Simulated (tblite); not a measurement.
# How the settings of tblite move a run on MgSnP$_{2}$

Simulated with tblite 0.8.0. This is a test of settings. The cell was built from a prototype and was relaxed with r2SCAN in plane waves (unnamed code). It may be hypothetical. All runs are without spin polarisation.

It is tetragonal, P-4m2 (No. 115); conventional cell a = 4.085 Å, c = 5.970 Å, 24.90 Å³ an atom. Mg is surrounded by 4 P at 2.52 Å; P is surrounded by 2 Mg at 2.52 Å and 2 Sn at 2.53 Å; Sn is surrounded by 4 P at 2.53 Å.

The base run uses GFN1-xTB on a cluster of 32 atoms.

```python
import json
from ase import Atoms
from ase.build import make_supercell
from ase.units import Bohr, GPa, Hartree
from tblite.interface import Calculator

atoms = Atoms(['Mg', 'P', 'Sn', 'P'],
              cell=[[4.0847604, 0.0, 0.0], [0.0, 4.0847604, 0.0], [0.0, 0.0, 5.96985091]],
              scaled_positions=[[0.0, 0.0, 0.0], [0.0, 0.5, 0.248516205], [0.5, 0.5, 0.5], [0.5, 0.0, 0.751483795]],
              pbc=True)
cluster = make_supercell(atoms, [[2, 0, 0], [0, 2, 0], [0, 0, 2]])
calc = Calculator('GFN1-xTB', cluster.numbers, cluster.positions / Bohr, lattice=cluster.cell[:] / Bohr, periodic=cluster.pbc)
calc.set('temperature', 0.02 / Hartree)
calc.set('max-iter', 150)
res = calc.singlepoint()
levels = res.get('orbital-energies') * Hartree
nv = round(res.get('orbital-occupations').sum() / 2)
cells = len(cluster) // len(atoms)
out = {'energy_per_cell': res.get('energy') * Hartree / cells, 'homo': levels[nv - 1], 'lumo': levels[nv],
       'stress': (-res.get('virial') * Hartree / cluster.get_volume() / GPa).tolist(), 'charges': res.get('charges')[:len(atoms)].tolist(), 'electrons': 2 * nv / cells}
json.dump(out, open('results.json', 'w'))
for key, value in out.items():
    print(key, value)
```

Command: `python run.py`. It took 1.8 s on 1 thread of Arm Neoverse V2 (shared host), peak memory 0.1 GiB.

It converged with no gap at the points read and a pressure of 1.03 GPa (positive in compression). xTB was fitted to molecules, so gaps, charges and pressures of solids can be far off.

Each further run moved one setting: accuracy (scale of the thresholds); temperature (electronic temperature in eV); max-iter (limit on cycles); cluster (size of the cluster in conventional cells). Changes are from the base run, which isn't itself converged in every setting; energies of another Hamiltonian, functional, basis or charge aren't compared, and those at a high electronic temperature are mostly its entropy term.

```csv
setting,how it ended,gap change (eV),energy change (meV/atom),pressure change (GPa),time (s)
accuracy = 10.0,converged,0.00,0.0,0.00,1.7
accuracy = 0.01,converged,0.00,0.0,0.00,1.9
temperature = 0.3,converged,0.00,-83.4,0.90,1.8
max-iter = 2 (poor on purpose),not converged,–,–,–,1.7
cluster = 1x1x1 (poor on purpose),converged,0.00,2085.3,26.47,0.74
cluster = 3x3x3,converged,0.00,-216.0,-2.32,9.2
```

accuracy = 10.0 changes nothing that matters here. accuracy = 0.01 changes nothing that matters here. With max-iter = 2 the cycle ended unconverged.

The end of the log, shortened, for max-iter = 2:

```
------------------------------------------------------------
  cycle        total energy    energy error   density error
------------------------------------------------------------
      1     -68.37058179632  -6.8309659E+01   4.8640450E-01
      2     -68.55402673738  -1.8344494E-01   2.2615608E-01
------------------------------------------------------------
 total:                                   1.111 sec
tblite.exceptions.TBLiteRuntimeError: SCF not converged in 2 cycles
```

Spin-orbit coupling is left out, which matters wherever the heavy atoms make up the band edges.
